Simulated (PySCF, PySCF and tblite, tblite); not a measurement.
**C₅H₉N₂Si−: a path driven as pyramidal inversion, and NMR exchange**

How fast is pyramidal inversion in C₅H₉N₂Si− (`N#C[SiH-]N1CCCC1`), and when do the exchanging lines merge?

Computed with tblite 0.8.0 (tight binding) and PySCF 2.14.0 (DFT, with response routines of our own); each step states its level. Atoms count from 0 throughout.

### Step 1. The molecule as given

17 atoms, charge -1, multiplicity 1; geometry from: force field or distance geometry start.

Bonds of the start (Å): C1–Si2 1.87, C4–C5 1.52, C4–H10 1.09, C4–H9 1.10, C5–C6 1.51, C5–H11 1.09, C5–H12 1.09, C6–C7 1.53, C6–H13 1.09, C6–H14 1.10, C7–H15 1.09, C7–H16 1.09, N0–C1 1.17, N3–C4 1.47, N3–C7 1.47, Si2–H8 1.48, Si2–N3 1.73.

### Step 2. GFN2-xTB relaxation, start minimum

What the job is given:

```
{"job": {"xc": "GFN2-xTB", "basis": "xTB", "kind": "relax"}, "charge": -1, "multiplicity": 1}
N      4.422600     0.450800     0.145700
C      3.462300    -0.210500     0.055800
Si     1.952700    -1.301700    -0.066900
N      0.474100    -0.417700    -0.219000
C     -0.812900    -1.024900    -0.570800
C     -1.742800     0.164200    -0.751300
C     -1.302900     1.092900     0.361900
C      0.196200     0.831900     0.513300
H      1.795100    -2.205100     1.099000
H     -0.760800    -1.604300    -1.501900
H     -1.179400    -1.681400     0.220600
H     -2.797500    -0.113700    -0.672900
H     -1.578000     0.644300    -1.712000
H     -1.522200     2.136800     0.140400
H     -1.824100     0.828100     1.296200
H      0.756900     1.653000     0.076400
H      0.453800     0.769300     1.575500
```

Launch:

```
$ OMP_NUM_THREADS=1 python ens_run.py task.json out
```

One launch serves the whole session.

Output:

```text
step      E/eV     max force
  0    -625.19624    1.814
  1    -625.32402    1.213
  2    -625.40832    0.880
  3    -625.50279    1.564
  4    -625.50913    2.966
  5    -625.57504    0.515
  6    -625.58859    0.490
  7    -625.60195    0.547
  8    -625.61126    0.381
  9    -625.61786    0.222
 10    -625.62148    0.193
 11    -625.62509    0.200
 12    -625.62914    0.232
 13    -625.63301    0.183
 14    -625.63584    0.142
 15    -625.63777    0.125
 16    -625.63938    0.116
 17    -625.64095    0.103
 18    -625.64250    0.097
 19    -625.64425    0.099
 20    -625.64641    0.153
 21    -625.64909    0.187
 22    -625.65215    0.160
 23    -625.65528    0.136
 24    -625.65798    0.125
 25    -625.65992    0.119
 26    -625.66121    0.105
 27    -625.66214    0.078
 28    -625.66303    0.083
 29    -625.66402    0.096
 30    -625.66497    0.085
 31    -625.66563    0.054
 32    -625.66602    0.046
 33    -625.66633    0.042
 34    -625.66664    0.045
 35    -625.66695    0.041
 36    -625.66728    0.039
 37    -625.66765    0.048
 38    -625.66809    0.064
 39    -625.66859    0.064
 40    -625.66908    0.061
 41    -625.66959    0.069
 42    -625.67020    0.071
 43    -625.67090    0.079
 44    -625.67152    0.069
 45    -625.67194    0.051
 46    -625.67225    0.046
 47    -625.67259    0.055
 48    -625.67300    0.062
 49    -625.67336    0.043
 50    -625.67360    0.036
 51    -625.67378    0.033
 52    -625.67396    0.047
 53    -625.67415    0.044
 54    -625.67436    0.044
 55    -625.67464    0.056
 56    -625.67505    0.060
 57    -625.67566    0.084
 58    -625.67640    0.078
 59    -625.67713    0.072
 60    -625.67798    0.076
 61    -625.67912    0.119
 62    -625.68066    0.172
 63    -625.68132    0.199
 64    -625.68326    0.096
 65    -625.68407    0.071
 66    -625.68504    0.108
 67    -625.68547    0.181
 68    -625.68648    0.083
 69    -625.68762    0.058
 70    -625.68818    0.053
 71    -625.68861    0.053
 72    -625.68912    0.058
 73    -625.68955    0.060
 74    -625.68990    0.060
 75    -625.69020    0.042
 76    -625.69044    0.042
 77    -625.69059    0.031
 78    -625.69084    0.047
 79    -625.69118    0.054
 80    -625.69161    0.060
 81    -625.69195    0.044
 82    -625.69218    0.031
 83    -625.69233    0.028
 84    -625.69247    0.034
 85    -625.69259    0.028
 86    -625.69271    0.022
 87    -625.69284    0.034
 88    -625.69297    0.043
 89    -625.69315    0.038
 90    -625.69331    0.025
 91    -625.69348    0.030
 92    -625.69367    0.033
 93    -625.69394    0.036
 94    -625.69431    0.046
 95    -625.69475    0.053
 96    -625.69516    0.047
 97    -625.69551    0.043
 98    -625.69574    0.034
 99    -625.69588    0.021
100    -625.69600    0.019
101    -625.69609    0.021
102    -625.69617    0.023
103    -625.69625    0.022
104    -625.69631    0.020
105    -625.69636    0.017
106    -625.69639    0.014
107    -625.69642    0.012
108    -625.69646    0.017
109    -625.69650    0.016
110    -625.69654    0.017
111    -625.69659    0.016
112    -625.69663    0.017
113    -625.69666    0.015
114    -625.69670    0.015
115    -625.69673    0.016
116    -625.69676    0.013
117    -625.69678    0.012
118    -625.69681    0.011
119    -625.69682    0.012
120    -625.69684    0.013
121    -625.69684    0.010
122    -625.69686    0.009
123    -625.69687    0.014
124    -625.69689    0.021
125    -625.69691    0.020
126    -625.69695    0.018
127    -625.69700    0.025
128    -625.69707    0.028
129    -625.69717    0.036
130    -625.69727    0.028
131    -625.69738    0.038
132    -625.69749    0.038
133    -625.69765    0.054
134    -625.69788    0.069
135    -625.69806    0.050
136    -625.69818    0.026
137    -625.69822    0.018
138    -625.69825    0.024
139    -625.69827    0.017
140    -625.69830    0.007
141    -625.69831    0.007
142    -625.69832    0.009
143    -625.69832    0.003
144    -625.69832    0.002
```

Relaxing gained 0.502 eV and moved the atoms by 0.42 Å on average (rms).

### Step 3. Relaxed scan, inversion

What the job is given:

```
{"job": {"xc": "GFN2-xTB", "basis": "xTB", "coordinate": [["t", [7, 2, 4, 3], 0.3333333333333333], ["t", [2, 4, 7, 3], 0.3333333333333333], ["t", [4, 7, 2, 3], 0.3333333333333333]], "kind": "drive"}, "charge": -1, "multiplicity": 1}
N      4.270417     0.523281    -0.060461
C      3.267969    -0.058552     0.025425
Si     1.942578    -1.320783    -0.213683
N      0.490060    -0.316200    -0.336336
C     -0.721813    -0.988105    -0.644158
C     -1.794564     0.118243    -0.669675
C     -1.199746     1.215436     0.230662
C      0.144533     0.618016     0.688369
H      1.860778    -1.839681     1.208124
H     -0.628503    -1.523504    -1.593101
H     -1.001419    -1.739403     0.132520
H     -2.758383    -0.242773    -0.303802
H     -1.932245     0.485451    -1.688095
H     -1.030511     2.131004    -0.338601
H     -1.847887     1.454165     1.077187
H      0.932407     1.367367     0.797693
H     -0.000668     0.128068     1.678024
```

Output:

```text
point  coordinate     E/eV
  0     20.700     -625.68389
  1     13.900     -625.66535
  2      7.300     -625.63986
  3      0.200     -625.63078
  4     -6.700     -625.62821
  5    -13.700     -625.63778
  6    -20.600     -625.65639
  7    -27.300     -625.67869
```

The highest point is number 4, 1.3 kcal/mol above the first.

### Step 4. Nudged elastic band, leg 1

The job, as its differences from that of step 3:

```diff
@@ -1,2 +1,2 @@
-{"job": {"xc": "GFN2-xTB", "basis": "xTB", "coordinate": [["t", [7, 2, 4, 3], 0.3333333333333333], ["t", [2, 4, 7, 3], 0.3333333333333333], ["t", [4, 7, 2, 3], 0.3333333333333333]], "kind": "drive"}, "charge": -1, "multiplicity": 1}
+{"job": {"xc": "GFN2-xTB", "basis": "xTB", "kind": "neb"}, "charge": -1, "multiplicity": 1}
 N      4.270417     0.523281    -0.060461
```

Output:

```text
image   E - E0 / eV
  0       0.0000
  1       0.0335
  2       0.0705
  3       0.0394
  4       0.0084
  5      -0.0266
  6      -0.0525
```

The highest point is number 2, 1.6 kcal/mol above the first.

### Step 5. Saddle search, leg 1

What the job is given:

```
{"job": {"xc": "GFN2-xTB", "basis": "xTB", "kind": "saddle"}, "charge": -1, "multiplicity": 1}
N      3.835269     1.042368    -0.298403
C      3.044845     0.204694    -0.137735
Si     1.951207    -1.269731    -0.363597
N      0.369305    -0.662136     0.102009
C     -0.839690    -1.097966    -0.482898
C     -1.670336     0.183497    -0.749402
C     -1.020182     1.238225     0.160293
C      0.056787     0.443101     0.936614
H      2.358818    -2.032383     0.876646
H     -0.638091    -1.676137    -1.388927
H     -1.418673    -1.756780     0.207112
H     -2.725859     0.034208    -0.511052
H     -1.594929     0.468050    -1.800020
H     -0.543045     2.019368    -0.433776
H     -1.744499     1.708406     0.829476
H      0.952717     1.032849     1.140738
H     -0.373644     0.120369     1.912923
```

Output:

```text
step      E/eV     max force
  0    -625.62783   0.0261
  1    -625.63048   0.1002
  2    -625.62906   0.0294
  3    -625.63004   0.0177
  4    -625.63121   0.0573
  5    -625.63051   0.0092
  6    -625.63116   0.0124
  7    -625.63174   0.0290
  8    -625.63227   0.0347
  9    -625.63272   0.0368
 10    -625.63312   0.0369
 11    -625.63360   0.0393
 12    -625.63400   0.0650
 13    -625.63427   0.0659
 14    -625.63443   0.0687
 15    -625.63440   0.0351
 16    -625.63450   0.0017
lowest wavenumbers (cm-1): -70.3 22.7 45.9 88.6 220.7 252.4
```

Point group C1; 1 imaginary mode, 70i cm⁻¹, carried by N3, C5, C6, N0. It was not shown to link both ends.

### Step 6. Saddle search, leg 1

What the job is given:

```
{"job": {"xc": "GFN2-xTB", "basis": "xTB", "kind": "saddle"}, "charge": -1, "multiplicity": 1}
N      3.784904     1.078606    -0.315432
C      3.018883     0.219165    -0.151413
Si     1.945250    -1.267955    -0.378560
N      0.366175    -0.677230     0.123603
C     -0.845238    -1.103570    -0.464440
C     -1.658152     0.185649    -0.753176
C     -1.002346     1.239376     0.153666
C      0.053242     0.434181     0.949955
H      2.378498    -2.050710     0.839601
H     -0.643071    -1.695697    -1.361097
H     -1.434573    -1.743313     0.234256
H     -2.718686     0.049896    -0.527602
H     -1.564898     0.462042    -1.804408
H     -0.504579     2.004910    -0.443224
H     -1.723948     1.731094     0.809936
H      0.948977     1.017724     1.171248
H     -0.400437     0.115833     1.917086
```

Output:

```text
step      E/eV     max force
  0    -625.62821   0.0287
  1    -625.63077   0.0718
  2    -625.62914   0.0168
  3    -625.63051   0.0174
  4    -625.63154   0.0839
  5    -625.63081   0.0091
  6    -625.63145   0.0147
  7    -625.63200   0.0311
  8    -625.63250   0.0354
  9    -625.63293   0.0369
 10    -625.63331   0.0369
 11    -625.63376   0.0393
 12    -625.63408   0.0644
 13    -625.63433   0.0719
 14    -625.63441   0.0309
 15    -625.63429   0.1428
 16    -625.63450   0.0097
 17    -625.63450   0.0014
lowest wavenumbers (cm-1): -70.4 23.4 46.1 88.6 220.8 252.2
```

Point group C1; 1 imaginary mode, 70i cm⁻¹, carried by N3, C6, C5, N0. It was not shown to link both ends.

### Step 7. Shieldings, start: PBE0/pcSseg-1

What the job is given:

```
{"job": {"kind": "nmr", "xc": "PBE0", "basis": "pcSseg-1", "pop": false}, "charge": -1, "multiplicity": 1}
N      4.270417     0.523281    -0.060461
C      3.267969    -0.058552     0.025425
Si     1.942578    -1.320783    -0.213683
N      0.490060    -0.316200    -0.336336
C     -0.721813    -0.988105    -0.644158
C     -1.794564     0.118243    -0.669675
C     -1.199746     1.215436     0.230662
C      0.144533     0.618016     0.688369
H      1.860778    -1.839681     1.208124
H     -0.628503    -1.523504    -1.593101
H     -1.001419    -1.739403     0.132520
H     -2.758383    -0.242773    -0.303802
H     -1.932245     0.485451    -1.688095
H     -1.030511     2.131004    -0.338601
H     -1.847887     1.454165     1.077187
H      0.932407     1.367367     0.797693
H     -0.000668     0.128068     1.678024
```

Output:

```text
coarse grid: 14760 points
cycle   1  E = -594.3107157712  dE =  9.141e-01  |g| = 5.126e-01  |ddm| = 3.818e+00
cycle   2  E = -594.2420762639  dE =  6.864e-02  |g| = 7.851e-01  |ddm| = 1.739e+00
cycle   3  E = -594.3826873804  dE = -1.406e-01  |g| = 1.547e-01  |ddm| = 9.539e-01
cycle   4  E = -594.3871999005  dE = -4.513e-03  |g| = 7.622e-02  |ddm| = 1.664e-01
cycle   5  E = -594.3883753766  dE = -1.175e-03  |g| = 2.256e-02  |ddm| = 6.982e-02
cycle   6  E = -594.3884783286  dE = -1.030e-04  |g| = 5.901e-03  |ddm| = 2.605e-02
cycle   7  E = -594.3884869570  dE = -8.628e-06  |g| = 1.348e-03  |ddm| = 8.359e-03
final grid: 138304 points
cycle   8  E = -594.4343126510  dE = -3.026e-05  |g| = 8.968e-03  |ddm| = 2.927e-02
cycle   9  E = -594.4342951620  dE =  1.749e-05  |g| = 1.242e-02  |ddm| = 2.129e-02
cycle  10  E = -594.4343324922  dE = -3.733e-05  |g| = 1.934e-03  |ddm| = 1.262e-02
cycle  11  E = -594.4343332455  dE = -7.532e-07  |g| = 5.997e-04  |ddm| = 1.418e-03
cycle  12  E = -594.4343333157  dE = -7.029e-08  |g| = 1.799e-04  |ddm| = 5.156e-04
cycle  13  E = -594.4343333224  dE = -6.675e-09  |g| = 4.285e-05  |ddm| = 1.987e-04
cycle  14  E = -594.4343333228  dE = -4.097e-10  |g| = 9.752e-06  |ddm| = 7.135e-05
converged SCF energy = -594.4343333228

GIAO shielding tensors (ppm)
atom      isotropic    diamagn.    paramagn.     s11        s22        s33       span
  0 N     -104.829     341.209    -446.038   -261.987   -236.017    183.517    445.504
  1 C       40.077     259.176    -219.099    -90.289    -76.371    286.892    377.181
  2 Si     402.625     878.979    -476.354    244.011    425.139    538.724    294.713
  3 N      216.632     325.200    -108.568    174.631    218.019    257.245     82.614
  4 C      128.757     243.745    -114.988     95.029    121.372    169.870     74.841
  5 C      157.537     248.620     -91.083    129.493    167.087    176.032     46.539
  6 C      156.681     248.912     -92.231    125.438    168.220    176.385     50.948
  7 C      122.351     245.603    -123.252     82.307    117.080    167.665     85.358
  8 H       26.955      29.782      -2.827     23.198     26.348     31.320      8.122
  9 H       28.422      29.752      -1.330     23.889     27.268     34.108     10.219
 10 H       29.496      29.957      -0.461     23.123     29.649     35.716     12.593
 11 H       30.600      30.304       0.296     26.060     28.159     37.583     11.523
 12 H       30.215      30.467      -0.252     25.225     28.108     37.312     12.087
 13 H       30.124      31.176      -1.052     25.069     28.333     36.970     11.901
 14 H       30.446      30.850      -0.404     25.728     28.182     37.427     11.699
 15 H       28.091      32.224      -4.133     23.072     28.200     33.000      9.928
 16 H       29.747      31.299      -1.552     24.647     29.990     34.604      9.957
```

Wall time 22 s (1 thread of AMD EPYC 7B13, shared host); peak memory 0.85 GiB.

Key values: HOMO -0.35 eV, LUMO 4.42 eV.

(Part 1 of 2 ends here.)
